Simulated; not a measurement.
# Si63BC64 defect cell: relaxing the atoms and single point, part 2 of 4

The task, for Si63BC64 defect cell: 3 runs in a chain (relaxing the atoms and single point).

DFT PBE, scalar-relativistic, plane waves, PAW, and further levels as typed in the inputs.

**2. Relaxing the atoms: Si63BC64 defect cell, no spin, charge -1**

The input, input.yaml:

```yaml
crystal:
  lattice:
    - [12.316, 0.0, 0.0]
    - [-6.158, 10.6659688732, 0.0]
    - [0.0, 0.0, 10.082]
  atoms:
    - { symbol: B, position: [0.0, 0.0, 0.0] }
    - { symbol: Si, position: [0.0, 0.25, 0.0] }
    - { symbol: Si, position: [0.0, 0.5, 0.0] }
    - { symbol: Si, position: [0.0, 0.75, 0.0] }
    - { symbol: Si, position: [0.25, 0.0, 0.0] }
    - { symbol: Si, position: [0.25, 0.25, 0.0] }
    - { symbol: Si, position: [0.25, 0.5, 0.0] }
    - { symbol: Si, position: [0.25, 0.75, 0.0] }
    - { symbol: Si, position: [0.5, 0.0, 0.0] }
    - { symbol: Si, position: [0.5, 0.25, 0.0] }
    - { symbol: Si, position: [0.5, 0.5, 0.0] }
    - { symbol: Si, position: [0.5, 0.75, 0.0] }
    - { symbol: Si, position: [0.75, 0.0, 0.0] }
    - { symbol: Si, position: [0.75, 0.25, 0.0] }
    - { symbol: Si, position: [0.75, 0.5, 0.0] }
    - { symbol: Si, position: [0.75, 0.75, 0.0] }
    - { symbol: C, position: [0.0, 0.0, 0.1875] }
    - { symbol: C, position: [0.0, 0.25, 0.1875] }
    - { symbol: C, position: [0.0, 0.5, 0.1875] }
    - { symbol: C, position: [0.0, 0.75, 0.1875] }
    - { symbol: C, position: [0.25, 0.0, 0.1875] }
    - { symbol: C, position: [0.25, 0.25, 0.1875] }
    - { symbol: C, position: [0.25, 0.5, 0.1875] }
    - { symbol: C, position: [0.25, 0.75, 0.1875] }
    - { symbol: C, position: [0.5, 0.0, 0.1875] }
    - { symbol: C, position: [0.5, 0.25, 0.1875] }
    - { symbol: C, position: [0.5, 0.5, 0.1875] }
    - { symbol: C, position: [0.5, 0.75, 0.1875] }
    - { symbol: C, position: [0.75, 0.0, 0.1875] }
    - { symbol: C, position: [0.75, 0.25, 0.1875] }
    - { symbol: C, position: [0.75, 0.5, 0.1875] }
    - { symbol: C, position: [0.75, 0.75, 0.1875] }
    - { symbol: Si, position: [0.0833333332, 0.1666666668, 0.25] }
    - { symbol: Si, position: [0.0833333332, 0.4166666667, 0.25] }
    - { symbol: Si, position: [0.0833333332, 0.6666666668, 0.25] }
    - { symbol: Si, position: [0.0833333332, 0.9166666668, 0.25] }
    - { symbol: Si, position: [0.3333333333, 0.1666666668, 0.25] }
    - { symbol: Si, position: [0.3333333333, 0.4166666667, 0.25] }
    - { symbol: Si, position: [0.3333333333, 0.6666666668, 0.25] }
    - { symbol: Si, position: [0.3333333333, 0.9166666668, 0.25] }
    - { symbol: Si, position: [0.5833333332, 0.1666666668, 0.25] }
    - { symbol: Si, position: [0.5833333332, 0.4166666667, 0.25] }
    - { symbol: Si, position: [0.5833333332, 0.6666666668, 0.25] }
    - { symbol: Si, position: [0.5833333332, 0.9166666668, 0.25] }
    - { symbol: Si, position: [0.8333333332, 0.1666666668, 0.25] }
    - { symbol: Si, position: [0.8333333332, 0.4166666667, 0.25] }
    - { symbol: Si, position: [0.8333333332, 0.6666666668, 0.25] }
    - { symbol: Si, position: [0.8333333332, 0.9166666668, 0.25] }
    - { symbol: C, position: [0.0833333332, 0.1666666668, 0.4375] }
    - { symbol: C, position: [0.0833333332, 0.4166666667, 0.4375] }
    - { symbol: C, position: [0.0833333332, 0.6666666668, 0.4375] }
    - { symbol: C, position: [0.0833333332, 0.9166666668, 0.4375] }
    - { symbol: C, position: [0.3333333333, 0.1666666668, 0.4375] }
    - { symbol: C, position: [0.3333333333, 0.4166666667, 0.4375] }
    - { symbol: C, position: [0.3333333333, 0.6666666668, 0.4375] }
    - { symbol: C, position: [0.3333333333, 0.9166666668, 0.4375] }
    - { symbol: C, position: [0.5833333332, 0.1666666668, 0.4375] }
    - { symbol: C, position: [0.5833333332, 0.4166666667, 0.4375] }
    - { symbol: C, position: [0.5833333332, 0.6666666668, 0.4375] }
    - { symbol: C, position: [0.5833333332, 0.9166666668, 0.4375] }
    - { symbol: C, position: [0.8333333332, 0.1666666668, 0.4375] }
    - { symbol: C, position: [0.8333333332, 0.4166666667, 0.4375] }
    - { symbol: C, position: [0.8333333332, 0.6666666668, 0.4375] }
    - { symbol: C, position: [0.8333333332, 0.9166666668, 0.4375] }
    - { symbol: Si, position: [0.1666666668, 0.0833333332, 0.5] }
    - { symbol: Si, position: [0.1666666668, 0.3333333333, 0.5] }
    - { symbol: Si, position: [0.1666666668, 0.5833333332, 0.5] }
    - { symbol: Si, position: [0.1666666668, 0.8333333332, 0.5] }
    - { symbol: Si, position: [0.4166666667, 0.0833333332, 0.5] }
    - { symbol: Si, position: [0.4166666667, 0.3333333333, 0.5] }
    - { symbol: Si, position: [0.4166666667, 0.5833333332, 0.5] }
    - { symbol: Si, position: [0.4166666667, 0.8333333332, 0.5] }
    - { symbol: Si, position: [0.6666666668, 0.0833333332, 0.5] }
    - { symbol: Si, position: [0.6666666668, 0.3333333333, 0.5] }
    - { symbol: Si, position: [0.6666666668, 0.5833333332, 0.5] }
    - { symbol: Si, position: [0.6666666668, 0.8333333332, 0.5] }
    - { symbol: Si, position: [0.9166666668, 0.0833333332, 0.5] }
    - { symbol: Si, position: [0.9166666668, 0.3333333333, 0.5] }
    - { symbol: Si, position: [0.9166666668, 0.5833333332, 0.5] }
    - { symbol: Si, position: [0.9166666668, 0.8333333332, 0.5] }
    - { symbol: C, position: [0.1666666668, 0.0833333332, 0.6875] }
    - { symbol: C, position: [0.1666666668, 0.3333333333, 0.6875] }
    - { symbol: C, position: [0.1666666668, 0.5833333332, 0.6875] }
    - { symbol: C, position: [0.1666666668, 0.8333333332, 0.6875] }
    - { symbol: C, position: [0.4166666667, 0.0833333332, 0.6875] }
    - { symbol: C, position: [0.4166666667, 0.3333333333, 0.6875] }
    - { symbol: C, position: [0.4166666667, 0.5833333332, 0.6875] }
    - { symbol: C, position: [0.4166666667, 0.8333333332, 0.6875] }
    - { symbol: C, position: [0.6666666668, 0.0833333332, 0.6875] }
    - { symbol: C, position: [0.6666666668, 0.3333333333, 0.6875] }
    - { symbol: C, position: [0.6666666668, 0.5833333332, 0.6875] }
    - { symbol: C, position: [0.6666666668, 0.8333333332, 0.6875] }
    - { symbol: C, position: [0.9166666668, 0.0833333332, 0.6875] }
    - { symbol: C, position: [0.9166666668, 0.3333333333, 0.6875] }
    - { symbol: C, position: [0.9166666668, 0.5833333332, 0.6875] }
    - { symbol: C, position: [0.9166666668, 0.8333333332, 0.6875] }
    - { symbol: Si, position: [0.0833333332, 0.1666666668, 0.75] }
    - { symbol: Si, position: [0.0833333332, 0.4166666667, 0.75] }
    - { symbol: Si, position: [0.0833333332, 0.6666666668, 0.75] }
    - { symbol: Si, position: [0.0833333332, 0.9166666668, 0.75] }
    - { symbol: Si, position: [0.3333333333, 0.1666666668, 0.75] }
    - { symbol: Si, position: [0.3333333333, 0.4166666667, 0.75] }
    - { symbol: Si, position: [0.3333333333, 0.6666666668, 0.75] }
    - { symbol: Si, position: [0.3333333333, 0.9166666668, 0.75] }
    - { symbol: Si, position: [0.5833333332, 0.1666666668, 0.75] }
    - { symbol: Si, position: [0.5833333332, 0.4166666667, 0.75] }
    - { symbol: Si, position: [0.5833333332, 0.6666666668, 0.75] }
    - { symbol: Si, position: [0.5833333332, 0.9166666668, 0.75] }
    - { symbol: Si, position: [0.8333333332, 0.1666666668, 0.75] }
    - { symbol: Si, position: [0.8333333332, 0.4166666667, 0.75] }
    - { symbol: Si, position: [0.8333333332, 0.6666666668, 0.75] }
    - { symbol: Si, position: [0.8333333332, 0.9166666668, 0.75] }
    - { symbol: C, position: [0.0833333332, 0.1666666668, 0.9375] }
    - { symbol: C, position: [0.0833333332, 0.4166666667, 0.9375] }
    - { symbol: C, position: [0.0833333332, 0.6666666668, 0.9375] }
    - { symbol: C, position: [0.0833333332, 0.9166666668, 0.9375] }
    - { symbol: C, position: [0.3333333333, 0.1666666668, 0.9375] }
    - { symbol: C, position: [0.3333333333, 0.4166666667, 0.9375] }
    - { symbol: C, position: [0.3333333333, 0.6666666668, 0.9375] }
    - { symbol: C, position: [0.3333333333, 0.9166666668, 0.9375] }
    - { symbol: C, position: [0.5833333332, 0.1666666668, 0.9375] }
    - { symbol: C, position: [0.5833333332, 0.4166666667, 0.9375] }
    - { symbol: C, position: [0.5833333332, 0.6666666668, 0.9375] }
    - { symbol: C, position: [0.5833333332, 0.9166666668, 0.9375] }
    - { symbol: C, position: [0.8333333332, 0.1666666668, 0.9375] }
    - { symbol: C, position: [0.8333333332, 0.4166666667, 0.9375] }
    - { symbol: C, position: [0.8333333332, 0.6666666668, 0.9375] }
    - { symbol: C, position: [0.8333333332, 0.9166666668, 0.9375] }
total_charge: -1
scf:
  occupations: { method: fixed }
output:
  forces: true
  stress: false
  eigenvalues: true
  efg: {}
  charged_corrections: { epsilon: 10.0 }
hamiltonian:
  xc: pbe
  pseudopotentials: { kind: paw, paw: { folder: soft_1 } }
kpoints:
  mp_grid: { grid: [1, 1, 1] }
basis:
  ecutwfc: 450
relax:
  f_tol: 0.02
  max_steps: 40
```

Run with:

```
$ dft run input.yaml --threads 8 --pin off --max-ram 22528MiB --backend cpu --events-out ev --progress --plain --runs-dir out
```

What it wrote:

```text
Warning: RAYON_NUM_THREADS=8 ignored (pool sized by the plan → 8); use --threads N
Engine: dft, x86_64-unknown-linux-gnu
Pseudopotentials: kind: paw
Pseudopotential: B, paw, valence charge 3, recommended cutoff 420 eV (normal), <dir>
Pseudopotential: Si, paw, valence charge 4, recommended cutoff 420 eV (normal), <dir>
Pseudopotential: C, paw, valence charge 4, recommended cutoff 420 eV (normal), <dir>
Functional definition: PBE
  parameter kappa = 0.804
  parameter beta = 0.06672455060314922
  exchange = pbe_x(kappa = kappa, mu = beta*pi^2/3)
  correlation = pbe_c(beta = beta)
Crystal: 128 atoms, lattice volume = 1324.392 Å³
Basis set: ecut = 450 eV, 28679 PW (Γ), exchange–correlation on 180×180×144 points (8 copies of the dense FFT grid, shifted against one another)
Bands: 384, of which v1, the nominal top of the filled ones, is band 256 counted from 1 (255 counted from 0)
Symmetry: 6 space group operations
Space group: P3m1 (ITA 156), of the structure as read, at distance tolerance 1.1e-4 Å
k-points: 1
Non-local potential: B, projectors of the file, l = 0: 2, l = 1: 2, l = 2: 1
Non-local potential: Si, projectors of the file, l = 0: 2, l = 1: 2, l = 2: 1
Non-local potential: C, projectors of the file, l = 0: 2, l = 1: 2, l = 2: 1
PAW form: soft (Blöchl's): semilocal exchange-correlation on the pseudo side does not see the compensation charge
PAW one-centre angular grid: B, 110 points (default); XC on 64 Gauss nodes
PAW one-centre angular grid: Si, 110 points (default); XC on 64 Gauss nodes
PAW one-centre angular grid: C, 110 points (default); XC on 64 Gauss nodes
Initial density: superposition of atomic densities (chi_scale 0.1, normalization cell, long waves kept (reshape's long-wave potential 0.05 eV rms))
Initial wavefunctions: pseudopotential atomic-orbital guess
Functional: x = pbe(κ = 0.804, μ = 0.2195149727645171), c = pbe(β = 0.06672455060314922)
SCF iter   1: F=—  HF=-56376.971837 eV  |F-HF|=—  |Δ(HF+E_count)|=         —  Δρ=1.38e-1  dr2=3.08e2  ethr=3.10e-3  ⟨swp⟩=5.0  Hψ=1408  notcnv=0  defer=122
preconditioner: auto → Resta (q_TF=auto, 2.329 Å⁻¹)  ε∞=4.2  [insulator: Δε(μ)=3.805 eV  Ē_g=12.816 eV  n_scr=276 (ndim 8)  ℏωp=23.1 eV  f_vac=0.000  ε∞_Penn≈4.2]
SCF iter   2: F=—  HF=-56287.232108 eV  |F-HF|=—  |Δ(HF+E_count)|=    8.97e1  Δρ=4.68e-2  dr2=2.62e1  ethr=3.10e-3  ⟨swp⟩=4.0  Hψ=965  notcnv=0  defer=122
SCF iter   3: F=—  HF=-56281.599482 eV  |F-HF|=—  |Δ(HF+E_count)|=    5.63e0  Δρ=1.87e-2  dr2=3.11e0  ethr=3.10e-3  ⟨swp⟩=2.0  Hψ=523  notcnv=0  defer=123
SCF iter   4: F=—  HF=-56281.437980 eV  |F-HF|=—  |Δ(HF+E_count)|=   1.62e-1  Δρ=1.79e-3  dr2=4.21e-2  ethr=6.08e-4  ⟨swp⟩=2.0  Hψ=445  notcnv=0  defer=125
SCF iter   5: F=—  HF=-56281.470790 eV  |F-HF|=—  |Δ(HF+E_count)|=   3.28e-2  Δρ=8.34e-4  dr2=8.27e-3  ethr=8.22e-6  ⟨swp⟩=2.0  Hψ=521  notcnv=0  defer=125
SCF iter   6: F=—  HF=-56281.472040 eV  |F-HF|=—  |Δ(HF+E_count)|=   1.25e-3  Δρ=1.84e-4  dr2=4.75e-4  ethr=1.62e-6  ⟨swp⟩=2.0  Hψ=513  notcnv=0  defer=125
SCF iter   7: F=—  HF=-56281.472064 eV  |F-HF|=—  |Δ(HF+E_count)|=   2.44e-5  Δρ=3.89e-5  dr2=1.80e-5  ethr=9.27e-8  ⟨swp⟩=2.0  Hψ=498  notcnv=0  defer=125
SCF iter   8: F=-56281.472081 eV  HF=-56281.472080 eV  |F-HF|=8.68e-7  |Δ(HF+E_count)|=   1.56e-5  Δρ=9.41e-6  dr2=1.25e-6  ethr=1.95e-9  ⟨swp⟩=17.0  Hψ=2810  notcnv=0
SCF 1 converged in 8 iterations: F = -56281.472081 eV  dr2 = 1.25e-6
relax step   1: F+E_penalty+E_count = -56281.47208078 eV  Δ(F+E_penalty+E_count) = +0.000e0 eV  max|allowed force component| = 1.414e0 eV/Å  Δτ_max = 0.0000 Å  (8 SCF iters, dr2 threshold 1.00e-5 eV, accepted)
[... 10 lines left out ...]
relax step   2: F+E_penalty+E_count = -56282.07735426 eV  Δ(F+E_penalty+E_count) = -6.053e-1 eV  max|allowed force component| = 4.932e-1 eV/Å  Δτ_max = 0.0946 Å  (5 SCF iters, dr2 threshold 1.00e-4 eV, accepted)
[... 22 lines left out ...]
[... 494 lines left out ...]
    - { symbol: Si, position: [0.6681066437630782, 0.8340533218815391, 0.4997960365701075] }
    - { symbol: Si, position: [0.9170284189710002, 0.08297158102899985, 0.49948360928541835] }
    - { symbol: Si, position: [0.9166761832628617, 0.3331515672923049, 0.4997568168481575] }
    - { symbol: Si, position: [0.9166761832628618, 0.5835246159705568, 0.4997568168481575] }
    - { symbol: Si, position: [0.9170284189710003, 0.8340568379420005, 0.49948360928541835] }
    - { symbol: C, position: [0.1664314583948898, 0.08321572919744484, 0.6878516015186872] }
    - { symbol: C, position: [0.1659326478407297, 0.33186529568145934, 0.6891031465341892] }
    - { symbol: C, position: [0.16652725971516746, 0.5832636298575837, 0.688457590920009] }
    - { symbol: C, position: [0.16593264784072975, 0.8340673521592704, 0.6891031465341892] }
    - { symbol: C, position: [0.41666591868070985, 0.08336661618470541, 0.6881489063779049] }
    - { symbol: C, position: [0.4166659186807098, 0.33329930249600437, 0.6881489063779049] }
    - { symbol: C, position: [0.4167363701424164, 0.5832636298575837, 0.688457590920009] }
    - { symbol: C, position: [0.4167363701424164, 0.8334727402848326, 0.688457590920009] }
    - { symbol: C, position: [0.6667006975039956, 0.08336661618470541, 0.6881489063779049] }
    - { symbol: C, position: [0.6666666666666667, 0.33333333333333337, 0.688190995657236] }
    - { symbol: C, position: [0.6667006975039957, 0.5833340813192903, 0.6881489063779049] }
    - { symbol: C, position: [0.6681347043185408, 0.8340673521592704, 0.6891031465341892] }
    - { symbol: C, position: [0.9167842708025553, 0.08321572919744484, 0.6878516015186872] }
    - { symbol: C, position: [0.9166333838152945, 0.33329930249600437, 0.6881489063779049] }
    - { symbol: C, position: [0.9166333838152947, 0.5833340813192903, 0.6881489063779049] }
    - { symbol: C, position: [0.9167842708025553, 0.8335685416051106, 0.6878516015186872] }
    - { symbol: Si, position: [0.08213465438553524, 0.16426930877107038, 0.7545126118029902] }
    - { symbol: Si, position: [0.08334993448850297, 0.4160815596871672, 0.7504142339308191] }
    - { symbol: Si, position: [0.08334993448850297, 0.6672683748013358, 0.7504142339308191] }
    - { symbol: Si, position: [0.08213465438553519, 0.9178653456144649, 0.7545126118029902] }
    - { symbol: Si, position: [0.3326640533329947, 0.16633202666649735, 0.7501319034655689] }
    - { symbol: Si, position: [0.33273162519866434, 0.4160815596871672, 0.7504142339308191] }
    - { symbol: Si, position: [0.33333333333333354, 0.6666666666666667, 0.7502774266262786] }
    - { symbol: Si, position: [0.3327316251986643, 0.916650065511497, 0.7504142339308191] }
    - { symbol: Si, position: [0.5832572981630154, 0.16651459632603094, 0.7501173454413951] }
    - { symbol: Si, position: [0.5832572981630154, 0.41674270183698464, 0.7501173454413951] }
    - { symbol: Si, position: [0.583918440312833, 0.6672683748013358, 0.7504142339308191] }
    - { symbol: Si, position: [0.5839184403128329, 0.916650065511497, 0.7504142339308191] }
    - { symbol: Si, position: [0.8336679733335028, 0.16633202666649735, 0.7501319034655689] }
    - { symbol: Si, position: [0.8334854036739692, 0.41674270183698464, 0.7501173454413951] }
    - { symbol: Si, position: [0.8336679733335027, 0.6673359466670055, 0.7501319034655689] }
    - { symbol: Si, position: [0.8357306912289297, 0.9178653456144649, 0.7545126118029902] }
    - { symbol: C, position: [0.07780191436197964, 0.15560382872395917, 0.9414207222345199] }
    - { symbol: C, position: [0.08305026468163211, 0.41535083232781644, 0.9374679526009476] }
    - { symbol: C, position: [0.08305026468163218, 0.6676994323538157, 0.9374679526009476] }
    - { symbol: C, position: [0.07780191436197964, 0.9221980856380205, 0.9414207222345199] }
    - { symbol: C, position: [0.3333241418760373, 0.16666207093801869, 0.9369836797312057] }
    - { symbol: C, position: [0.33230056764618443, 0.41535083232781644, 0.9374679526009476] }
    - { symbol: C, position: [0.33333333333333354, 0.6666666666666667, 0.9374983787236033] }
    - { symbol: C, position: [0.33230056764618443, 0.9169497353183679, 0.9374679526009476] }
    - { symbol: C, position: [0.5833500679566309, 0.16670013591326185, 0.9372664567370554] }
    - { symbol: C, position: [0.5833500679566309, 0.41664993204336914, 0.9372664567370554] }
    - { symbol: C, position: [0.5846491676721837, 0.6676994323538157, 0.9374679526009476] }
    - { symbol: C, position: [0.5846491676721837, 0.9169497353183679, 0.9374679526009476] }
    - { symbol: C, position: [0.8333379290619815, 0.16666207093801869, 0.9369836797312057] }
    - { symbol: C, position: [0.8332998640867382, 0.41664993204336914, 0.9372664567370554] }
    - { symbol: C, position: [0.8333379290619815, 0.6666758581239629, 0.9369836797312057] }
    - { symbol: C, position: [0.8443961712760409, 0.9221980856380205, 0.9414207222345199] }
```

Run time: 21 s. Hardware: 8 threads of Intel Xeon 6975P-C (Granite Rapids), shared host; peak memory 2 GiB.

Relaxation path:

```
step  E - E(step 1) (eV/cell)  largest force component (eV/Å)
   1                   0.0000                          1.4139
   2                  -0.6053                          0.4932
   3                  -0.6612                          0.0643
   4                  -0.6646                          0.0211
   5                  -0.6648                          0.0104
```

Step 1 is the start.

(Continued in part 3 of 4.)
